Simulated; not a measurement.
# RbLuS2: a Rb atom hops into a vacancy

Aim: the barrier for Rb8 to jump 4.00 Å into the empty Rb site beside it, in a 2×2×1 supercell of RbLuS2 with one Rb atom removed. The band relaxes its own ends first.

Program: an electronic-structure code. Level of theory: DFT PBE, plane waves, PAW, scalar-relativistic, no spin polarisation. These are calculated values, not measurements.

**1. The structure to begin with**

The cell holds 15 atoms (Lu4Rb3S8): a = 8.027 Å, b = 8.027 Å, c = 7.998 Å, α = 104.53°, β = 104.53°, γ = 60.00°.

The empty site lies at (-4.01, -0.01, 0.00) Å, and Rb8 starts at (-2.01, 3.46, 0.02) Å. All atoms were shaken by about 0.02 Å to break the symmetry.

Structure file:

```xyz
15
Lattice="4.0133 6.9513 0.0000 -4.0133 6.9513 0.0000 0.0000 -2.3171 7.6552" Properties=species:S:1:pos:R:3 pbc="T T T"
Lu    0.0135    2.3028    3.8350
S    -0.0226    0.0156    5.3123
S    -0.0077    4.6086    2.4089
Rb   -0.0187   -0.0139   -0.0266
Lu   -2.0049    5.8102    3.7838
S    -2.0229    3.4898    5.2829
S    -2.0026    8.0883    2.3495
Rb   -2.0081    3.4553    0.0174
Lu    2.0257    5.7812    3.8160
S     1.9905    3.4580    5.2956
S     2.0033    8.1136    2.3660
Rb    1.9691    3.4584    0.0296
Lu    0.0075    9.2587    3.8125
S    -0.0155    6.9311    5.2750
S    -0.0063   11.6002    2.3571
```

**2. The band**

crystal.atoms is the first end and neb.final_atoms the second, which differs in Rb8 alone.

File input.yaml:

```yaml
crystal:
  lattice:
    - [4.0133063, 6.95125041, -1.5e-07]
    - [-4.0133063, 6.95125041, -1.5e-07]
    - [0.0, -2.3170833, 7.65522705]
  atoms:
    - { symbol: Lu, position: [0.2508234, 0.24744775, 0.50096739] }
    - { symbol: S, position: [0.11396106, 0.11960069, 0.69394262] }
    - { symbol: S, position: [0.38297876, 0.38490674, 0.31467092] }
    - { symbol: Rb, position: [-0.00390553, 0.00074921, -0.00347111] }
    - { symbol: Lu, position: [0.25052445, 0.75008639, 0.49427917] }
    - { symbol: S, position: [0.11401736, 0.6180615, 0.69010429] }
    - { symbol: S, position: [0.3834421, 0.88243768, 0.30690937] }
    - { symbol: Rb, position: [-0.00126259, 0.49909897, 0.00227139] }
    - { symbol: Lu, position: [0.75128492, 0.24654636, 0.49848049] }
    - { symbol: S, position: [0.61200642, 0.11604333, 0.6917577] }
    - { symbol: S, position: [0.88470862, 0.38553582, 0.30906968] }
    - { symbol: Rb, position: [0.49472134, 0.00409035, 0.00386964] }
    - { symbol: Lu, position: [0.74991582, 0.74803483, 0.49802062] }
    - { symbol: S, position: [0.61146399, 0.61532949, 0.6890704] }
    - { symbol: S, position: [0.88493379, 0.88649263, 0.30790472] }
kpoints:
  mp_grid: { grid: [2, 2, 2] }
magnetization:
  spin_polarized: false
scf:
  occupations: { method: gaussian, width: 0.1 }
hamiltonian:
  pseudopotentials: { kind: paw }
  xc: pbe
basis:
  ecutwfc: 420
neb:
  images: 3
  relax_end_points: true
  climbing: true
  f_tol: 0.05
  max_iterations: 40
  order_check: false
  final_atoms:
    - { symbol: Lu, position: [0.2508234, 0.24744775, 0.50096739] }
    - { symbol: S, position: [0.11396106, 0.11960069, 0.69394262] }
    - { symbol: S, position: [0.38297876, 0.38490674, 0.31467092] }
    - { symbol: Rb, position: [-0.00390553, 0.00074921, -0.00347111] }
    - { symbol: Lu, position: [0.25052445, 0.75008639, 0.49427917] }
    - { symbol: S, position: [0.11401736, 0.6180615, 0.69010429] }
    - { symbol: S, position: [0.3834421, 0.88243768, 0.30690937] }
    - { symbol: Rb, position: [-0.50032023, 0.49897405, 0.00040679] }
    - { symbol: Lu, position: [0.75128492, 0.24654636, 0.49848049] }
    - { symbol: S, position: [0.61200642, 0.11604333, 0.6917577] }
    - { symbol: S, position: [0.88470862, 0.38553582, 0.30906968] }
    - { symbol: Rb, position: [0.49472134, 0.00409035, 0.00386964] }
    - { symbol: Lu, position: [0.74991582, 0.74803483, 0.49802062] }
    - { symbol: S, position: [0.61146399, 0.61532949, 0.6890704] }
    - { symbol: S, position: [0.88493379, 0.88649263, 0.30790472] }
```

On the command line:

```
$ dft run input.yaml --threads 4 --pin off --max-ram 8192MiB --backend cpu --events-out ev --progress --plain --runs-dir out
```

The log of the run, shortened:

```text
Warning: neb: disabling space-group detection — the band's intermediate images generally break the endpoint symmetry, so no spatial operation reduces the k-mesh or symmetrises the density, except that a semilocal band can use its path's symmetry ahead of convergence; time reversal is [...]
Warning: RAYON_NUM_THREADS=4 ignored (pool sized by the plan → 4); use --threads N
[...]
Pseudopotentials: kind: paw
Pseudopotential: Lu, paw, valence charge 25, recommended cutoff 420 eV (normal), Lu.paw
Pseudopotential: S, paw, valence charge 6, recommended cutoff 420 eV (normal), S.paw
Pseudopotential: Rb, paw, valence charge 9, recommended cutoff 420 eV (normal), Rb.paw
Functional definition: PBE
[...]
parallel-image band execution: 3 concurrent image workers
NEB image 0
Crystal: 15 atoms, lattice volume = 427.123 Å³
Basis set: ecut = 420 eV, 8357 PW (Γ), exchange–correlation on 108×108×108 points (8 copies of the dense FFT grid, shifted against one another)
Bands: 105, of which v1, the nominal top of the filled ones, is band 88 counted from 1 (87 counted from 0)
Symmetry: 1 space group operations
k-points: 8
[...]
SCF iter   1: F=—  HF=-75974.406844 eV  |F-HF|=—  |Δ(HF+E_count)|=         —  Δρ=2.34e-3  dr2=2.85e-2  ethr=1.77e-3  ⟨swp⟩=8.8  Hψ=3589  notcnv=0
[...]
NSCF: frozen V_eff on 8 k-points
NEB image 4
[...]
NSCF: frozen V_eff on 8 k-points
NEB end point (image 0): max|allowed force component| = 3.628e-1 eV/Å (the criterion of neb.relax_end_points is 1.000e-2)
NEB end point (image 4): max|allowed force component| = 4.213e-1 eV/Å (the criterion of neb.relax_end_points is 1.000e-2)
NEB image 0, for its relaxation
[...]
NEB image 0, for its relaxation
[...]
NEB image 0, for its relaxation
[...]
NEB image 0, for its relaxation
[...]
NEB image 0
[...]
NSCF: frozen V_eff on 8 k-points
NEB end point (image 0): relaxed in 31 SCF iterations, 0.084047 eV lower, largest move of an atom 0.070 Å; not tested for a saddle point
NEB image 4, for its relaxation
[...]
SCF iter   1: F=—  HF=-75974.397219 eV  |F-HF|=—  |Δ(HF+E_count)|=         —  Δρ=2.69e-6  dr2=7.68e-8  ethr=4.41e-11  ⟨swp⟩=1.0  Hψ=2344  notcnv=0
[...]
```

**3. The output, continued**

The log, continued, shortened:

```text
SCF iter   2: F=-75974.397161 eV  HF=-75974.397161 eV  |F-HF|=5.37e-8  |Δ(HF+E_count)|=   5.81e-5  Δρ=2.00e-6  dr2=2.48e-8  ethr=4.39e-11  ⟨swp⟩=5.1  Hψ=3675  notcnv=0
[...]
NEB image 4, for its relaxation
[...]
NEB image 4, for its relaxation
[...]
NEB image 4, for its relaxation
[...]
NEB image 4
[...]
NSCF: frozen V_eff on 8 k-points
NEB end point (image 4): relaxed in 32 SCF iterations, 0.084663 eV lower, largest move of an atom 0.083 Å; not tested for a saddle point
NEB image 1
[...]
NEB image 2
[...]
NEB image 3
[...]
SCF iter  10: F=-75973.903742 eV  HF=-75973.903742 eV  |F-HF|=6.49e-8  |Δ(HF+E_count)|=   3.43e-8  Δρ=2.20e-6  dr2=7.10e-8  ethr=5.71e-11  ⟨swp⟩=5.0  Hψ=3673  notcnv=0
[...]
NEB iter   1: max|band force component| = 1.786e0 eV/Å  barrier→ = 1.3416 eV  barrier← = 1.3416 eV  Δτ_max = 0.2000 Å  (54 SCF iters)
[...]
    - { symbol: Lu, position: [0.2386208266335098, 0.7516086692166751, 0.4873670858388616] }
    - { symbol: S, position: [0.1169598457808945, 0.6146838654938958, 0.682890559790186] }
    - { symbol: S, position: [0.3916706558453695, 0.8880398954331999, 0.3115625089329934] }
    - { symbol: Rb, position: [-0.25132858554597115, 0.5002972399457645, -0.0002041936142841578] }
    - { symbol: Lu, position: [0.7422384800877325, 0.24731572519854944, 0.4967819948283738] }
    - { symbol: S, position: [0.6246626593855817, 0.11519658400024427, 0.6975872872411041] }
    - { symbol: S, position: [0.9019654548365306, 0.37304511042972555, 0.3408439439286813] }
    - { symbol: Rb, position: [0.4697966380673437, 0.04796219673870387, -0.002004401228661955] }
    - { symbol: Lu, position: [0.7551064613532834, 0.7532702818621018, 0.5028080825847406] }
    - { symbol: S, position: [0.5953799262004307, 0.6275398904611371, 0.6587439986509896] }
    - { symbol: S, position: [0.8726823513405625, 0.8853893763452801, 0.30200168235973707] }
```

Run time: 4 min. Hardware: 4 threads of Arm Neoverse V1, shared host; peak memory 2.1 GiB.

**4. The band, image by image**

Images 0 and 4 are the ends. Energies count from image 0; the path length is the program's own measure over all atoms.

| image | path (Å) | energy (eV) | Rb8 x y z (Å) | band force (eV/Å) |
| --- | --- | --- | --- | --- |
| 0 | 0.000 | 0.0000 | -2.01 3.47 0.00 | - |
| 1 | 1.035 | 0.3374 | -2.49 2.63 -0.01 | 0.011 |
| 2* | 2.069 | 0.7083 | -3.02 1.73 0.00 | 0.017 |
| 3 | 3.104 | 0.3376 | -3.54 0.83 0.01 | 0.011 |
| 4 | 4.138 | 0.0000 | -4.02 -0.01 0.00 | - |

The star marks the climbing image.

image, energy (eV) and a bar:
```
        0      0.000 
        1      0.337 ##############
        2      0.708 ##############################
        3      0.338 ##############
        4      0.000
```

The top of the band by iteration:

```csv
iteration,highest image above image 0 (eV),largest band force (eV/Å)
1,1.3416,1.786
2,0.8117,0.332
3,0.7265,0.127
4,0.7114,0.062
5,0.7083,0.017
```

Positions of all images (Å):

```xyz
15
Lattice="4.013 6.951 0.000 -4.013 6.951 0.000 0.000 -2.317 7.655" Properties=species:S:1:pos:R:3 pbc="T T T" image=0 dE=0.0000
Lu   -0.007    2.323    3.857
S    -0.007   -0.019    5.267
S    -0.007    4.613    2.411
Rb   -0.006   -0.007   -0.001
Lu   -1.993    5.786    3.826
S    -2.038    3.467    5.245
S    -2.038    8.104    2.408
Rb   -2.014    3.468   -0.001
Lu    1.980    5.786    3.827
S     2.025    3.467    5.245
S     2.025    8.104    2.408
Rb    2.000    3.469   -0.001
Lu   -0.007    9.248    3.796
S    -0.007    6.958    5.242
S    -0.007   11.590    2.386
15
Lattice="4.013 6.951 0.000 -4.013 6.951 0.000 0.000 -2.317 7.655" Properties=species:S:1:pos:R:3 pbc="T T T" image=1 dE=0.3374
Lu    0.018    2.332    3.898
S    -0.021   -0.054    5.272
S    -0.036    4.590    2.415
Rb    0.257   -0.092    0.009
Lu   -2.037    5.770    3.765
S    -2.016    3.471    5.235
S    -2.017    8.161    2.403
Rb   -2.489    2.632   -0.009
Lu    1.971    5.748    3.813
S     2.050    3.506    5.295
S     2.079    8.056    2.522
Rb    1.777    3.608   -0.011
Lu    0.002    9.274    3.829
S    -0.105    6.942    5.138
S    -0.032   11.547    2.340
15
Lattice="4.013 6.951 0.000 -4.013 6.951 0.000 0.000 -2.317 7.655" Properties=species:S:1:pos:R:3 pbc="T T T" image=2 dE=0.7083
Lu    0.039    2.342    3.921
S    -0.028   -0.077    5.267
S    -0.022    4.593    2.424
Rb    0.301   -0.142    0.012
Lu   -2.059    5.754    3.731
S    -1.998    3.504    5.228
S    -1.992    8.174    2.385
Rb   -3.017    1.731   -0.002
Lu    1.986    5.728    3.803
S     2.045    3.527    5.340
S     2.123    8.073    2.609
Rb    1.693    3.604   -0.015
Lu    0.007    9.320    3.849
S    -0.129    6.974    5.043
S    -0.051   11.521    2.312
15
Lattice="4.013 6.951 0.000 -4.013 6.951 0.000 0.000 -2.317 7.655" Properties=species:S:1:pos:R:3 pbc="T T T" image=3 dE=0.3376
Lu    0.018    2.326    3.887
S    -0.003   -0.065    5.249
S    -0.004    4.625    2.417
Rb    0.216   -0.146    0.008
Lu   -2.038    5.764    3.754
S    -1.984    3.507    5.237
S    -1.999    8.150    2.381
Rb   -3.544    0.830    0.006
Lu    1.992    5.774    3.823
S     2.026    3.501    5.312
S     2.099    8.106    2.515
Rb    1.737    3.554   -0.012
Lu    0.023    9.299    3.839
S    -0.085    6.992    5.130
S    -0.056   11.541    2.357
15
Lattice="4.013 6.951 0.000 -4.013 6.951 0.000 0.000 -2.317 7.655" Properties=species:S:1:pos:R:3 pbc="T T T" image=4 dE=0.0000
Lu   -0.027    2.311    3.826
S     0.018   -0.008    5.244
S     0.018    4.630    2.407
Rb   -0.006   -0.007   -0.002
Lu   -2.013    5.773    3.796
S    -2.013    3.483    5.241
S    -2.013    8.115    2.384
Rb   -4.020   -0.006   -0.002
Lu    2.000    5.799    3.855
S     2.000    3.457    5.267
S     2.000    8.090    2.410
Rb    1.999    3.469   -0.002
Lu    0.014    9.262    3.826
S    -0.031    6.943    5.244
S    -0.031   11.581    2.407
```

**5. Outcome**

| quantity | value |
| --- | --- |
| relaxation of the ends | 0.084 eV lower, moves up to 0.07 Å; 0.085 eV lower, moves up to 0.08 Å |
| barrier forwards | 0.708 eV |
| barrier backwards | 0.708 eV |
| second end relative to first | 0.000 eV |
| highest image | 2 of 0 to 4, climbing |
| band iterations | 5 |

What this shows: The barrier from the first end is 0.71 eV, 27 times kT at 300 K; with a typical attempt rate of 10^13 per second that is roughly 10^1 events a second. The ends differ by 1 meV at most, as they were set up to be equivalent. The input switches the test of curvatures off, so the top was not shown to be a first-order saddle. In 15 atoms the vacancy feels its images, and neither cell size nor mesh was tested. The vacancy is neutral; in an ionic crystal a charged one is often the stable form, and its barrier can differ. The cell holds an odd number of electrons and is run without spin, so the carrier that the neutral vacancy leaves (a hole for a missing cation, an electron for a missing anion) is spread over both spins. The k-mesh is coarse for this cell.
